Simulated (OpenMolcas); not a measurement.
# Nb²⁺ among point charges: CASSCF levels and susceptibility

How does a field of 6 point charges split the states of Nb²⁺, and what χT follows?

Method: state-averaged CASSCF, spin-orbit coupling by RASSI with atomic mean-field integrals. Code: OpenMolcas 26.06.

1 further run of the same task is left out (it didn't finish).

## (1) Starting point

* Species: Nb²⁺ (niobium, Z = 41, 39 electrons)
* Basis: ANO-RCC-VDZP [6s5p3d1f], 43 functions
* Scalar Hamiltonian: DKH2, point nucleus
* Inactive shells: 1s 2s 2p 3s 3p 3d 4s 4p
* Active space: 3 electrons in 5 orbitals (4d)
* Some configurations of this space: 4d3
* Orbitals: optimised for each spin and parity, averaged over all roots

Outer shells as boxes (Hund's rule):

4d3
```
4d [↑ ][↑ ][↑ ][  ][  ]
```

The ion sits among 6 point charges of -1.36 e arranged as a tetragonal octahedron (D4h), 1.82 Å from the ion, with the axial distance 2.184 Å. The active orbitals were held to one l.

The work runs as a chain of OpenMolcas steps in one folder; each step below is one input file. Labels, J, g values, rates, χT and fits are worked out afterwards by a script from the matrices that RASSI stores. The input lists half of the charges; inversion (Group=XYZ) makes the rest.

## (2) Basis and integrals

Contents of a.inp:

```
&GATEWAY
Coord
1

Nb 0.0 0.0 0.0
Basis=ANO-RCC-VDZP
Group=XYZ
NoMove
AngMom=0.0 0.0 0.0
AMFI
XField
3 Angstrom 0
1.820000 0.000000 0.000000 -1.360000
0.000000 1.820000 0.000000 -1.360000
0.000000 0.000000 2.184000 -1.360000
&SEWARD
```

Standard output:

```text
Basis set label: NB.ANO-RCC...6S5P3D1F.

      Electronic valence basis set:
      ------------------
      Associated Effective Charge  41.000000 au
      Associated Actual Charge     41.000000 au
      Nuclear Model: Point charge

      Shell  nPrim  nBasis  Cartesian Spherical Contaminant
         s      21       6        X
         p      18       5        X
         d      13       3                 X
         f       6       1                 X
                  Relativistic Douglas-Kroll-Hess integrals:
                    - DKH order of Hamiltonian: 2
                    - DKH order of Properties : 0
                  Atomic mean-field integrals
```

## (3) CASSCF: quartets of even parity, 10 roots

Contents of a.inp:

```
&RASSCF
FileOrb=start.orb
Symmetry=1
Spin=4
nActEl=3 0 0
Inactive=9 9
Ras2=5 0
CIRoot=10 10 1
SDav=10
CIMx=300
Iter=120 100
PrWF=0.3
OrbListing=Nothing
MaxOrb=0
SupSym
1
15 4 5 6 7 8 10 11 12 13 14 17 18 19 20 21
0
>>> COPY $Project.JobIph JOB001
```

start.orb holds the contracted functions of the basis, ordered by shell, or the orbitals of the step before.

Standard output, cut to the lines that bear on the results:

```text
[...]
      Number of active orbitals                  5
[...]
      Spin quantum number                      1.5
[...]
      Active orbitals                            5   0
[...]
      Number of CSFs                            10
      Number of root(s) required                10
[...]
      Convergence after  9 iterations
[...]
      Natural orbitals and occupation numbers for root  1
      sym 1:   1.000000   1.000000   0.000000   1.000000   0.000000
      Natural orbitals and occupation numbers for root  2
      sym 1:   0.024249   1.000000   0.975751   0.975751   0.024249
      Natural orbitals and occupation numbers for root  3
      sym 1:   0.975751   1.000000   0.975751   0.024249   0.024249
::    RASSCF root number  1 Total energy:  -3820.76180520
::    RASSCF root number  2 Total energy:  -3820.69140627
::    RASSCF root number  3 Total energy:  -3820.69140627
[...]
::    RASSCF root number  7 Total energy:  -3820.61364151
::    RASSCF root number  8 Total energy:  -3820.56948876
::    RASSCF root number  9 Total energy:  -3820.56948876
::    RASSCF root number 10 Total energy:  -3820.54929800
```

## (4) CASSCF: doublets of even parity, 40 roots

Contents of a.inp:

```
&RASSCF
FileOrb=start.orb
Symmetry=1
Spin=2
nActEl=3 0 0
Inactive=9 9
Ras2=5 0
CIRoot=40 40 1
SDav=40
CIMx=300
Iter=120 100
PrWF=0.3
OrbListing=Nothing
MaxOrb=0
SupSym
1
15 4 5 6 7 8 10 11 12 13 14 17 18 19 20 21
0
>>> COPY $Project.JobIph JOB002
```

Standard output, cut to the lines that bear on the results:

```text
[...]
      Number of active orbitals                  5
[...]
      Spin quantum number                      0.5
[...]
      Active orbitals                            5   0
[...]
      Number of CSFs                            40
      Number of root(s) required                40
[...]
      Convergence after  7 iterations
[...]
      Natural orbitals and occupation numbers for root  1
      sym 1:   0.990957   1.854676   0.002517   0.138578   0.013272
      Natural orbitals and occupation numbers for root  2
      sym 1:   1.854676   0.990957   0.002517   0.138578   0.013272
      Natural orbitals and occupation numbers for root  3
      sym 1:   0.999485   0.999485   0.039584   0.960175   0.001270
::    RASSCF root number  1 Total energy:  -3820.72339078
::    RASSCF root number  2 Total energy:  -3820.72339078
::    RASSCF root number  3 Total energy:  -3820.71300705
[...]
::    RASSCF root number 27 Total energy:  -3820.54198105
::    RASSCF root number 28 Total energy:  -3820.54198105
::    RASSCF root number 29 Total energy:  -3820.52058887
::    RASSCF root number 30 Total energy:  -3820.52058887
```

## (5) State interaction with spin-orbit coupling

Contents of a.inp:

```
&RASSI
NrOfJobIphs=2 10 40
1 2 3 4 5 6 7 8 9 10
1 2 3 4 5 6 7 8 9 10 11 12 13 14 15 16 17 18 19 20 21 22 23 24 25 26 27
28 29 30 31 32 33 34 35 36 37 38 39 40
IphNames
JOB001
JOB002
EJob
SpinOrbit
DIPRint=1.0
SOCoupling=1000.0
Subsets=2
Property=9
'ANGMOM' 1 'ANGMOM' 2 'ANGMOM' 3 'MLTPL  1' 1 'MLTPL  1' 2 'MLTPL  1' 3
'AMFI' 1 'AMFI' 2 'AMFI' 3
SOProperty=3
'ANGMOM' 1 'ANGMOM' 2 'ANGMOM' 3
```

Standard output:

```text
SPIN-FREE ENERGIES:
  (Shifted by EMIN (a.u.) =      -3820.7618052016)

 SF State       Relative EMIN(au)   Rel lowest level(eV)    D:o, cm**(-1)      L_eff

     1             0.0000000000        0.0000000000              0.0000         2.9
    11             0.0384144183        1.0453095736           8430.9903         3.7
    12             0.0384144183        1.0453095736           8430.9903         3.7
    13             0.0487981549        1.3278654423          10709.9571         3.8
    14             0.0504121287        1.3717839043          11064.1834         3.8
    15             0.0519764920        1.4143523989          11407.5214         3.9
     2             0.0703989277        1.9156524121          15450.7787         2.8
     3             0.0703989277        1.9156524121          15450.7787         2.8
     4             0.0723207975        1.9679491551          15872.5804         1.7
    16             0.0732988888        1.9945643754          16087.2466         3.6
    17             0.0889649323        2.4208591354          19525.5457         3.6
    18             0.0889649323        2.4208591354          19525.5457         3.6
     5             0.1015247563        2.7626293563          22282.1085         2.9
    19             0.1125721157        3.0632433197          24706.7236         4.3
    20             0.1147663500        3.1229514788          25188.3024         3.4
    21             0.1178482914        3.2068153761          25864.7103         4.2
    22             0.1178482914        3.2068153761          25864.7103         4.2
    23             0.1201785407        3.2702246898          26376.1409         3.7
    24             0.1265306822        3.4430752651          27770.2748         3.3
    25             0.1314756368        3.5776343344          28855.5669         3.2
    26             0.1314756368        3.5776343344          28855.5669         3.2
     7             0.1481636915        4.0317394366          32518.1716         2.4
     6             0.1481636915        4.0317394366          32518.1716         2.4
    27             0.1514463213        4.1210643453          33238.6255         3.7
    28             0.1570804331        4.2743763357          34475.1701         3.1
    29             0.1630144797        4.4358499709          35777.5428         3.4
    30             0.1891353586        5.1466352953          41510.4131         2.5
    31             0.1901467691        5.1741571785          41732.3921         3.3
    32             0.1908326825        5.1928218328          41882.9327         4.2
    33             0.1908326825        5.1928218328          41882.9327         4.2
     8             0.1923164377        5.2331968679          42208.5793         2.0
     9             0.1923164377        5.2331968679          42208.5793         2.0
    34             0.2078422717        5.6556763332          45616.1060         2.9
    35             0.2078422717        5.6556763332          45616.1060         2.9
    36             0.2106948862        5.7332999273          46242.1825         3.5
    10             0.2125071969        5.7826154137          46639.9387         2.5
    37             0.2198241555        5.9817200013          48245.8255         3.9
    38             0.2198241555        5.9817200013          48245.8255         3.9
    39             0.2412163358        6.5638308830          52940.8664         3.3
    40             0.2412163358        6.5638308830          52940.8664         3.3
Eigenvalues of complex Hamiltonian:
   -----------------------------------
  (Shifted by EMIN (a.u.) =      -3820.7618052016)

 SO State       Relative EMIN(au)   Rel lowest level(eV)    D:o, cm**(-1)     J-value

     1            -0.0001825238        0.0000000000              0.0000         2.8
     2            -0.0001825238        0.0000000000              0.0000         2.8
     3            -0.0001765706        0.0001619946              1.3066         2.5
     4            -0.0001765706        0.0001619946              1.3066         2.5
     5             0.0373361440        1.0209349604           8234.3958         3.5
     6             0.0373361440        1.0209349604           8234.3958         3.5
     7             0.0389460221        1.0647419740           8587.7232         3.5
     8             0.0389460221        1.0647419740           8587.7232         3.5
     9             0.0485232755        1.3253523171          10689.6873         2.9
    10             0.0485232755        1.3253523171          10689.6873         2.9
    11             0.0501036802        1.3683573181          11036.5461         3.4
    12             0.0501036802        1.3683573181          11036.5461         3.4
    13             0.0516895070        1.4115098633          11384.5948         2.8
    14             0.0516895070        1.4115098633          11384.5948         2.8
    15             0.0688322929        1.8779888320          15147.0014         2.4
    16             0.0688322929        1.8779888320          15147.0014         2.4
    17             0.0697704231        1.9035166566          15352.8972         2.3
    18             0.0697704231        1.9035166566          15352.8972         2.3
    19             0.0703013055        1.9179627023          15469.4124         2.0
    20             0.0703013055        1.9179627023          15469.4124         2.0
    21             0.0713203576        1.9456925211          15693.0685         2.2
    22             0.0713203576        1.9456925211          15693.0685         2.2
    23             0.0725484515        1.9791106586          15962.6040         2.3
    24             0.0725484515        1.9791106586          15962.6040         2.3
    25             0.0730643765        1.9931496945          16075.8364         2.9
    26             0.0730643765        1.9931496945          16075.8364         2.9
    27             0.0740523150        2.0200328708          16292.6639         3.1
    28             0.0740523150        2.0200328708          16292.6639         3.1
    29             0.0880543772        2.4010483923          19365.7613         2.4
    30             0.0880543772        2.4010483923          19365.7613         2.4
    31             0.0897026952        2.4459014102          19727.5253         2.5
    32             0.0897026952        2.4459014102          19727.5253         2.5
    33             0.1014707682        2.7661269901          22310.3188         2.8
    34             0.1014707682        2.7661269901          22310.3188         2.8
    35             0.1015132474        2.7672829085          22319.6419         2.5
    36             0.1015132474        2.7672829085          22319.6419         2.5
    37             0.1123205148        3.0613636349          24691.5629         4.2
    38             0.1123205148        3.0613636349          24691.5629         4.2
    39             0.1146987681        3.1260792054          25213.5292         2.9
    40             0.1146987681        3.1260792054          25213.5292         2.9
    41             0.1178843579        3.2127635209          25912.6853         3.9
Weights of the five most important spin-orbit-free states for each spin-orbit state.

 SO State  Total energy (au)           Spin-free states, spin, and weights
 -------------------------------------------------------------------------------------------------------
    1        -0.000183       1 1.5  0.9976    2 1.5  0.0006    3 1.5  0.0006   16 0.5  0.0004   11 0.5  0.0001
    2        -0.000183       1 1.5  0.9976    2 1.5  0.0006    3 1.5  0.0006   16 0.5  0.0004   11 0.5  0.0001
    3        -0.000177       1 1.5  0.9978    5 1.5  0.0005   12 0.5  0.0003   11 0.5  0.0003    3 1.5  0.0003
    4        -0.000177       1 1.5  0.9978    5 1.5  0.0005   12 0.5  0.0003   11 0.5  0.0003    3 1.5  0.0003
    5         0.037336      12 0.5  0.4960   11 0.5  0.4960    4 1.5  0.0046   16 0.5  0.0020   20 0.5  0.0006
    6         0.037336      12 0.5  0.4960   11 0.5  0.4960    4 1.5  0.0046   16 0.5  0.0020   20 0.5  0.0006
    7         0.038946      11 0.5  0.4935   12 0.5  0.4935   13 0.5  0.0083    4 1.5  0.0016   15 0.5  0.0011
    8         0.038946      11 0.5  0.4935   12 0.5  0.4935   13 0.5  0.0083    4 1.5  0.0016   15 0.5  0.0011
    9         0.048523      13 0.5  0.9787    3 1.5  0.0053    2 1.5  0.0053   12 0.5  0.0040   11 0.5  0.0040
   10         0.048523      13 0.5  0.9787    3 1.5  0.0053    2 1.5  0.0053   12 0.5  0.0040   11 0.5  0.0040
   11         0.050104      14 0.5  0.9907    3 1.5  0.0021    2 1.5  0.0021   16 0.5  0.0017    5 1.5  0.0016
   12         0.050104      14 0.5  0.9907    3 1.5  0.0021    2 1.5  0.0021   16 0.5  0.0017    5 1.5  0.0016
```

These steps: 7.1 s of run time, 1 thread, shared host.

Spin-free states, with their symmetry labels:

| state | degeneracy | E (cm-1) | free-ion L (%) |
| --- | --- | --- | --- |
| 4B1 | 1 | 0 | F (100) |
| 2E | 2 | 8431 | H (35) |
| 2A1 | 1 | 10710 | G (59) |
| 2B1 | 1 | 11064 | G (57) |
| 2A2 | 1 | 11408 | H (40) |
| 4E | 2 | 15451 | F (92) |
| 4A2 | 1 | 15873 | P (70) |
| 2B2 | 1 | 16087 | D (48) |
| 2E | 2 | 19526 | D (36) |
| 4B2 | 1 | 22282 | F (100) |
| 2A2 | 1 | 24707 | H (66) |
| 2B1 | 1 | 25188 | D (42) |
| 2E | 2 | 25865 | H (50) |
| 2A1 | 1 | 26376 | G (87) |
| 2B2 | 1 | 27770 | F (57) |
| 2E | 2 | 28856 | P (31) |
| 4E | 2 | 32518 | F (63) |
| 2A1 | 1 | 33239 | H (52) |
| 2A2 | 1 | 34475 | P (40) |
| 2B2 | 1 | 35778 | D (35) |
| 2A1 | 1 | 41510 | D (79) |
| 2B1 | 1 | 41732 | F (57) |
| 2E | 2 | 41883 | H (58) |
| 4E | 2 | 42209 | P (55) |

With spin-orbit coupling:

| E (cm-1) | Degeneracy | Label | 2S+1 | g |
| --- | --- | --- | --- | --- |
| 0.0 | 2 | E3/2 | 4 | 1.94 3.85 3.85 |
| 1.3 | 2 | E1/2 | 4 | 0.00 0.00 5.83 |
| 8234 | 2 | E3/2 | 2 | 0.08 0.08 4.01 |
| 8588 | 2 | E1/2 | 2 | 0.04 0.31 0.31 |
| 10690 | 2 | E1/2 | 2 | 1.57 2.30 2.30 |
| 11037 | 2 | E3/2 | 2 | 1.75 1.75 2.01 |
| 11385 | 2 | E1/2 | 2 | 2.09 2.14 2.14 |
| 15147 | 2 | E3/2 | 4 | 1.92 1.92 3.06 |
| 15353 | 2 | E3/2 | 4 | 0.24 1.73 1.73 |
| 15469 | 2 | E1/2 | 4 | 1.19 1.19 1.91 |
| 15693 | 2 | E1/2 | 4 | 1.87 1.87 5.27 |
| 15963 | 2 | E3/2 | 4 | 0.34 0.34 5.30 |
| 16076 | 2 | E1/2 | 4 | 2.52 4.60 4.60 |
| 16293 | 2 | E3/2 | 2 | 1.77 2.39 2.39 |
| 19366 | 2 | E1/2 | 2 | 0.21 0.21 0.27 |
| 19728 | 2 | E3/2 | 2 | 0.10 0.10 3.63 |
| 22310 | 2 | E3/2 | 4 | 2.05 3.82 3.82 |
| 22320 | 2 | E1/2 | 4 | 0.00 0.00 6.16 |
| 24692 | 2 | E1/2 | 2 | 1.27 1.27 1.90 |
| 25214 | 2 | E3/2 | 2 | 2.01 2.01 2.21 |
| 25913 | 2 | E1/2 | 2 | 0.26 0.26 3.54 |
| 25942 | 2 | E3/2 | 2 | 0.11 0.16 0.16 |
| 26428 | 2 | E1/2 | 2 | 1.91 1.98 1.98 |
| 27798 | 2 | E3/2 | 2 | 1.76 2.14 2.14 |

The table of states holds 24 of 37 computed; the rest, higher up, is left out. Principal g values are given for doublets only; a zero marks a field direction without first-order Zeeman splitting.

Powder χT (cm³ K/mol): 1.70 at 2 K, 1.74 at 5 K, 1.75 at 10 K, 1.75 at 20 K, 1.76 at 50 K, 1.76 at 100 K, 1.77 at 150 K, 1.77 at 200 K, 1.78 at 250 K, 1.78 at 300 K.

Orbitals of the lowest block (energies include the constant potential of the surroundings):

| shell | space | energy (hartree) | mean occupation | ⟨r²⟩ (bohr²) |
| --- | --- | --- | --- | --- |
| 1s | inactive | -699.7698 | 2.000 | 0.00172 |
| 2s | inactive | -99.3460 | 2.000 | 0.0292 |
| 2p | inactive | -88.3623 | 6.000 | 0.0231 |
| 3s | inactive | -16.5266 | 2.000 | 0.222 |
| 3p | inactive | -12.8260 | 6.000 | 0.228 |
| 3d | inactive | -6.7583 | 10.000 | 0.224 |
| 4s | inactive | -1.1712 | 2.000 | 1.53 |
| 4p | inactive | -0.0842 | 6.000 | 1.90 |
| 4d | RAS2 |  | 3.000 | 5.50 |

## (6) Summary of results

| quantity | value |
| --- | --- |
| method | CASSCF |
| spin-free ground state | 4B1, 1-fold in its orbital part |
| first state of the same spin within the active space | 4E at 15500 cm⁻¹ |
| lowest level | 2-fold E3/2, g = 1.94, 3.85, 3.85 |
| next level | 1.3 cm⁻¹ |
| χT at 300 K | 1.78 cm³ K/mol |
| effective moment at 300 K | 3.78 μB |

**Reading.** The spin-free ground state (4B1) comes to 100 % from free-ion F terms and keeps the highest spin of the shell. χT at 300 K is 1.78, against 1.88 cm³ K/mol for the spin alone; near agreement at one temperature doesn't show that the orbital moment is quenched. The field of point charges can differ much from that of real complexes. Point charges carry no covalency, so the field is a model and not that of real ligands.

Run time: the OpenMolcas run behind this took 7.1 s (wall time) on one thread (processor not recorded).
